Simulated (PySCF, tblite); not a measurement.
# BGeH13N3O2−, an ion with solvent molecules: infrared bands, NMR shifts, interaction energy and electronic excitations, part 2 of 4

tblite 0.8.0 and PySCF 2.14.0. Atoms count from 0, parts from 1. The steps go on from the part before.

### Step 4. Shielding tensors: PBE0/pcSseg-1

What the job is given:

```
{"job": {"kind": "nmr", "xc": "PBE0", "basis": "pcSseg-1"}, "charge": -1, "multiplicity": 1, "parts": [{"atoms": "0-7", "charge": -1, "multiplicity": 1}, {"atoms": "8-11", "charge": 0, "multiplicity": 1}, {"atoms": "12-15", "charge": 0, "multiplicity": 1}, {"atoms": "16-19", "charge": 0, "multiplicity": 1}]}
O      1.851260    -0.156792    -0.251565
B      0.764418    -0.370672     0.567512
O      1.023879    -0.908065     1.816574
Ge    -1.256780    -0.152269    -0.024303
H      2.706939    -0.357228     0.153714
H      1.962873    -1.031166     2.016698
H     -0.834724     1.008460    -1.201314
H     -1.436151     1.143390     1.105036
N     -2.521589     3.423950    -0.851992
H     -2.256926     3.652239     0.102297
H     -3.439484     2.994170    -0.783430
H     -1.900842     2.651976    -1.107050
N      1.239857     1.813351     3.402194
H      0.363583     2.141356     3.798706
H      1.395023     2.397985     2.580627
H      1.025704     0.892395     3.022911
N      0.872219     2.928927     0.535385
H      0.067635     2.322815     0.725970
H      0.532638     3.611063    -0.137264
H      1.500129     2.319117     0.018141
```

With the program's defaults for keys left out, this is: GIAO PBE0/pcSseg-1 NMR shielding, non-relativistic, gas phase.

Log:

```text
coarse grid: 70456 points
cycle   1  E = -2423.3364934036  dE = -6.659e-01  |g| = 1.284e+00  |ddm| = 3.617e+00
cycle   2  E = -2423.1845881577  dE =  1.519e-01  |g| = 1.539e+00  |ddm| = 1.892e+00
cycle   3  E = -2423.5749749360  dE = -3.904e-01  |g| = 1.631e-01  |ddm| = 1.144e+00
cycle   4  E = -2423.5797069454  dE = -4.732e-03  |g| = 4.739e-02  |ddm| = 1.811e-01
cycle   5  E = -2423.5800417435  dE = -3.348e-04  |g| = 1.422e-02  |ddm| = 3.524e-02
cycle   6  E = -2423.5800850445  dE = -4.330e-05  |g| = 1.651e-03  |ddm| = 1.469e-02
cycle   7  E = -2423.5800855975  dE = -5.530e-07  |g| = 4.897e-04  |ddm| = 2.402e-03
final grid: 149480 points
cycle   8  E = -2423.5801597689  dE = -9.718e-08  |g| = 5.980e-04  |ddm| = 2.484e-03
cycle   9  E = -2423.5801596966  dE =  7.231e-08  |g| = 8.787e-04  |ddm| = 1.162e-03
cycle  10  E = -2423.5801598459  dE = -1.494e-07  |g| = 8.638e-05  |ddm| = 6.228e-04
cycle  11  E = -2423.5801598478  dE = -1.886e-09  |g| = 1.425e-05  |ddm| = 1.055e-04
cycle  12  E = -2423.5801598479  dE = -4.457e-11  |g| = 6.263e-06  |ddm| = 2.032e-05
converged SCF energy = -2423.5801598479

GIAO shielding tensors (ppm)
atom      isotropic    diamagn.    paramagn.     s11        s22        s33       span
  0 O      185.078     389.194    -204.115    112.326    186.157    256.752    144.425
  1 B       56.131     202.225    -146.094     -3.808     76.930     95.270     99.077
  2 O      178.355     387.636    -209.281     97.717    187.825    249.521    151.804
  3 Ge    1819.958    2759.039    -939.081   1750.171   1789.343   1920.360    170.189
  4 H       29.001      33.791      -4.790     22.363     26.249     38.391     16.028
  5 H       29.250      33.297      -4.047     22.192     27.654     37.906     15.714
  6 H       28.925      33.669      -4.744     24.371     26.897     35.506     11.135
  7 H       28.808      34.094      -5.286     24.713     27.318     34.392      9.680
  8 N      247.338     319.414     -72.076    221.244    249.939    270.831     49.587
  9 H       32.178      34.015      -1.837     26.234     30.296     40.004     13.770
 10 H       32.014      32.670      -0.656     26.199     28.800     41.042     14.842
 11 H       29.488      35.152      -5.664     21.683     22.721     44.058     22.375
 12 N      254.428     321.464     -67.036    226.317    264.825    272.141     45.824
 13 H       32.383      32.966      -0.582     26.977     28.508     41.665     14.688
 14 H       29.523      32.569      -3.046     20.718     24.789     43.062     22.343
 15 H       30.316      35.505      -5.189     21.614     24.900     44.434     22.820
 16 N      230.039     322.428     -92.389    209.950    218.622    261.545     51.595
 17 H       28.531      37.680      -9.150     19.703     23.009     42.880     23.176
 18 H       31.748      33.612      -1.864     25.850     28.432     40.963     15.113
 19 H       30.917      36.280      -5.363     24.559     28.984     39.207     14.647

== part 1 alone, relaxed ==
coarse grid: 32848 points
cycle   1  E = -2253.9310473945  dE = -4.031e-01  |g| = 1.153e+00  |ddm| = 2.610e+00
cycle   2  E = -2253.8120033642  dE =  1.190e-01  |g| = 1.372e+00  |ddm| = 1.834e+00
cycle   3  E = -2254.1038213776  dE = -2.918e-01  |g| = 1.638e-01  |ddm| = 1.076e+00
cycle   4  E = -2254.1087941710  dE = -4.973e-03  |g| = 3.143e-02  |ddm| = 1.777e-01
cycle   5  E = -2254.1089129767  dE = -1.188e-04  |g| = 6.644e-03  |ddm| = 2.277e-02
cycle   6  E = -2254.1089198779  dE = -6.901e-06  |g| = 1.517e-03  |ddm| = 1.225e-02
final grid: 68152 points
cycle   7  E = -2254.1089698169  dE =  4.571e-08  |g| = 1.951e-03  |ddm| = 6.684e-03
cycle   8  E = -2254.1089695121  dE =  3.048e-07  |g| = 2.615e-03  |ddm| = 6.402e-03
cycle   9  E = -2254.1089705785  dE = -1.066e-06  |g| = 1.215e-04  |ddm| = 3.093e-03
cycle  10  E = -2254.1089705841  dE = -5.674e-09  |g| = 8.253e-06  |ddm| = 3.126e-04
cycle  11  E = -2254.1089705842  dE = -1.455e-11  |g| = 4.407e-06  |ddm| = 1.098e-05
converged SCF energy = -2254.1089705842

GIAO shielding tensors (ppm)
atom      isotropic    diamagn.    paramagn.     s11        s22        s33       span
  0 O      190.978     387.061    -196.083    130.759    169.517    272.657    141.898
  1 B       55.559     197.720    -142.161     -9.704     82.704     93.676    103.380
  2 O      190.974     387.052    -196.079    130.673    169.595    272.652    141.979
  3 Ge    1954.706    2755.281    -800.574   1877.774   1970.175   2016.171    138.397
  4 H       29.820      32.466      -2.646     23.020     27.302     39.139     16.119
  5 H       29.821      32.464      -2.643     23.024     27.305     39.134     16.110
  6 H       29.940      28.720       1.220     23.835     26.698     39.287     15.452
  7 H       29.938      28.716       1.222     23.841     26.685     39.287     15.446

== part 2 alone, relaxed ==
coarse grid: 2928 points
cycle   1  E = -56.4474105574  dE = -8.273e-02  |g| = 3.716e-01  |ddm| = 1.419e+00
cycle   2  E = -56.4337622908  dE =  1.365e-02  |g| = 4.576e-01  |ddm| = 4.923e-01
cycle   3  E = -56.4771104032  dE = -4.335e-02  |g| = 1.786e-02  |ddm| = 2.705e-01
cycle   4  E = -56.4771681300  dE = -5.773e-05  |g| = 2.256e-03  |ddm| = 1.090e-02
cycle   5  E = -56.4771690393  dE = -9.094e-07  |g| = 1.510e-04  |ddm| = 1.336e-03
final grid: 27112 points
cycle   6  E = -56.4792308400  dE = -4.032e-06  |g| = 5.699e-03  |ddm| = 7.492e-03
cycle   7  E = -56.4792268772  dE =  3.963e-06  |g| = 7.285e-03  |ddm| = 7.163e-03
cycle   8  E = -56.4792374082  dE = -1.053e-05  |g| = 5.321e-05  |ddm| = 3.974e-03
cycle   9  E = -56.4792374089  dE = -7.280e-10  |g| = 1.356e-05  |ddm| = 4.490e-05
converged SCF energy = -56.4792374089

GIAO shielding tensors (ppm)
atom      isotropic    diamagn.    paramagn.     s11        s22        s33       span
  0 N      267.729     312.441     -44.711    227.790    287.686    287.712     59.922
  1 H       31.717      30.794       0.924     25.919     26.715     42.518     16.599
  2 H       31.716      30.792       0.924     25.918     26.715     42.516     16.598
  3 H       31.719      30.797       0.922     25.921     26.716     42.521     16.600
```

Wall time 2.6 min (1 thread of Intel Xeon at 2.50GHz, shared host); peak memory 0.95 GiB.

The references, computed at this level on geometries of the same kind, shield at (ppm): $^{1}$H TMS 31.72, $^{15}$N NH3 267.7, $^{17}$O H2O 336.1, $^{11}$B BF3·OEt2 100.1, $^{73}$Ge GeMe4 1331. Their shielding less the atom's gives the shift. The references are single molecules in the gas phase, so shifts against H2O, NH3, PH3, H3PO4 or CFCl3 are not on the usual liquid scales and can be off by tens of ppm.

| atoms | environment | σ (ppm) | δ (ppm) |
| --- | --- | --- | --- |
| H17 | hydrogen on a nitrogen | 28.53 | 3.19 |
| H7 | hydrogen on a germanium bonded to B | 28.81 | 2.91 |
| H6 | hydrogen on a germanium bonded to B | 28.92 | 2.79 |
| H4 | hydrogen on an oxygen bonded to B | 29.00 | 2.72 |
| H5 | hydrogen on an oxygen bonded to B | 29.25 | 2.47 |
| H11 | hydrogen on a nitrogen | 29.49 | 2.23 |
| H14 | hydrogen on a nitrogen | 29.52 | 2.19 |
| H15 | hydrogen on a nitrogen | 30.32 | 1.40 |
| H19 | hydrogen on a nitrogen | 30.92 | 0.80 |
| H18 | hydrogen on a nitrogen | 31.75 | -0.03 |
| H10 | hydrogen on a nitrogen | 32.01 | -0.30 |
| H9 | hydrogen on a nitrogen | 32.18 | -0.46 |
| H13 | hydrogen on a nitrogen | 32.38 | -0.67 |
| O2 | oxygen bonded to B, H | 178.4 | 157.7 |
| O0 | oxygen bonded to B, H | 185.1 | 151.0 |
| B1 | boron bonded to Ge, 2 O | 56.1 | 43.9 |
| Ge3 | germanium bonded to B, 2 H | 1820 | -489 |
| N16 | nitrogen bonded to 3 H | 230.0 | 37.7 |
| N8 | nitrogen bonded to 3 H | 247.3 | 20.4 |
| N12 | nitrogen bonded to 3 H | 254.4 | 13.3 |

Charges from the same density, by scheme (e):

| atoms | Mulliken | IAO | Hirshfeld | ESP fit |
| --- | --- | --- | --- | --- |
| O0 | -0.44 | -0.56 | -0.28 | -0.73 |
| B1 | 0.37 | 0.27 | 0.11 | 0.82 |
| O2 | -0.45 | -0.55 | -0.26 | -0.72 |
| Ge3 | -0.42 | -0.35 | -0.26 | -0.72 |
| N8 | -0.52 | -0.75 | -0.35 | -1.19 |
| N12 | -0.54 | -0.78 | -0.36 | -1.24 |
| N16 | -0.52 | -0.74 | -0.31 | -1.06 |

Mayer bond orders: O0–B1 1.14, B1–O2 1.10, B1–Ge3 0.88.

Against the parts alone, each relaxed by itself:

```
atom  σ alone (ppm)  σ in the cluster  shift on binding (ppm)
 Ge3        1954.71           1819.96                 +134.75
 N16         267.73            230.04                  +37.69
  N8         267.73            247.34                  +20.39
 N12         267.73            254.43                  +13.30
  O2         190.97            178.35                  +12.62
 H17          31.72             28.53                   +3.19
 H11          31.72             29.49                   +2.23
 H14          31.72             29.52                   +2.19
 H15          31.72             30.32                   +1.40
```

(Part 2 of 4 ends here.)
